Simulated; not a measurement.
**NiCl2, rutile type: one geometry, two states**

Aim: solve NiCl2, rutile type (a known structure type filled with other elements, at an estimated volume) from each of its saved states, at one geometry and mesh, and see which is lowest and how they differ.

Method: DFT, r2SCAN, plane waves, PAW.

## 1. The structure

Symmetry: P4_2/mnm, No. 136, tetragonal system. The conventional cell has a = 5.604 Å, b = 5.604 Å, c = 3.684 Å, α = 90.00°, β = 90.00°, γ = 90.00°. Ni (site symmetry mmm) is surrounded by 6 Cl at 2.41 Å. Around Cl (site symmetry m2m) lie 3 Ni at 2.41 Å.

Structure file:

```
CELL_PARAMETERS angstrom
5.60380 0.00000 0.00000
0.00000 5.60380 0.00000
0.00000 0.00000 3.68367
ATOMIC_POSITIONS crystal
Ni 0.00000 0.00000 0.00000
Ni 0.50000 0.50000 0.50000
Cl 0.30400 0.30400 0.00000
Cl 0.69600 0.69600 0.00000
Cl 0.80400 0.19600 0.50000
Cl 0.19600 0.80400 0.50000
```

The states: A, Ni1 up, Ni2 up (collinear spin); B, Ni1 up, Ni2 down (collinear spin). Each run reads its own saved solution as saved_state.

## 2. Run from state A

The input, input.yaml:

```yaml
crystal:
  lattice:
    - [5.60379981, 0.0, 0.0]
    - [0.0, 5.60379981, 0.0]
    - [0.0, 0.0, 3.6836672]
  atoms:
    - { symbol: Ni, position: [0.0, 0.0, 0.0], spin: 2.0 }
    - { symbol: Ni, position: [0.5, 0.5, 0.5], spin: 2.0 }
    - { symbol: Cl, position: [0.304, 0.304, 0.0] }
    - { symbol: Cl, position: [0.696, 0.696, 0.0] }
    - { symbol: Cl, position: [0.804, 0.196, 0.5] }
    - { symbol: Cl, position: [0.196, 0.804, 0.5] }
kpoints:
  mp_grid: { grid: [4, 4, 6], shift: [0, 0, 0] }
magnetization:
  spin_polarized: true
scf:
  occupations: { method: fermi_dirac }
  lower_state_search: "off"
  max_iter: 200
hamiltonian:
  pseudopotentials: { kind: paw }
  xc: r2scan
basis:
  ecutwfc: 500
  fft_grid_basis: typed
output:
  forces: true
  stress: true
  eigenvalues: true
  bader: true
  populations: true
  elf: true
  write_potential: true
  volumetric_format: npy
  dos:
    e_range: [-12, 8]
    de: 0.05
    projected: { site_lists: { Cl: [Cl], Ni: [Ni] } }
checkpoint:
  read: saved_state
```

## 4. State B: the run

Changes to input.yaml since step 2:

```diff
@@ -7,3 +7,3 @@
     - { symbol: Ni, position: [0.0, 0.0, 0.0], spin: 2.0 }
-    - { symbol: Ni, position: [0.5, 0.5, 0.5], spin: 2.0 }
+    - { symbol: Ni, position: [0.5, 0.5, 0.5], spin: -2.0 }
     - { symbol: Cl, position: [0.304, 0.304, 0.0] }
@@ -14,2 +14,16 @@
   mp_grid: { grid: [4, 4, 6], shift: [0, 0, 0] }
+  band_path:
+    path:
+      - [0.0, 0.0, 0.0]
+      - [0.0, 0.5, 0.0]
+      - [0.5, 0.5, 0.0]
+      - [0.0, 0.0, 0.0]
+      - [0.0, 0.0, 0.5]
+      - [0.0, 0.5, 0.5]
+      - [0.5, 0.5, 0.5]
+      - [0.0, 0.0, 0.5]
+      - [0.0, 0.5, 0.0]
+      - [0.0, 0.5, 0.5]
+      - [0.5, 0.5, 0.0]
+    npoints: 6
 magnetization:
```

(Steps that only read results are left out.)

**Question.** What will these runs give? Wanted: for each run, free energy; largest site moment; size of the net moment; gap; pressure; largest force.

**Answer**, as computed:

```csv
state,free energy (meV/atom),largest site moment (μB),size of the net moment (μB/cell),gap (eV),pressure (GPa),largest force (eV/Å),SCF cycles
A,23.7,1.64,4.00,1.34,-0.5,0.00,12
B,0.0,1.57,0.00,1.86,-1.1,0.00,13
```

State B lies lowest, 23.7 meV per atom under state A. Gaps that take in a band path and gaps read on the mesh alone aren't sampled alike. At the same volume their pressures differ by 0.6 GPa. Every run converged, so convergence alone does not show that a state is the lowest.

Caveats: gaps of Fe, Co and Ni magnets can come out low on these datasets.

Timing: of two timed runs behind this (inputs of 6 atoms), the shorter needed 1.8 min of wall time and the longer 2.5 min, on one thread (processor not recorded). The program was a development build.
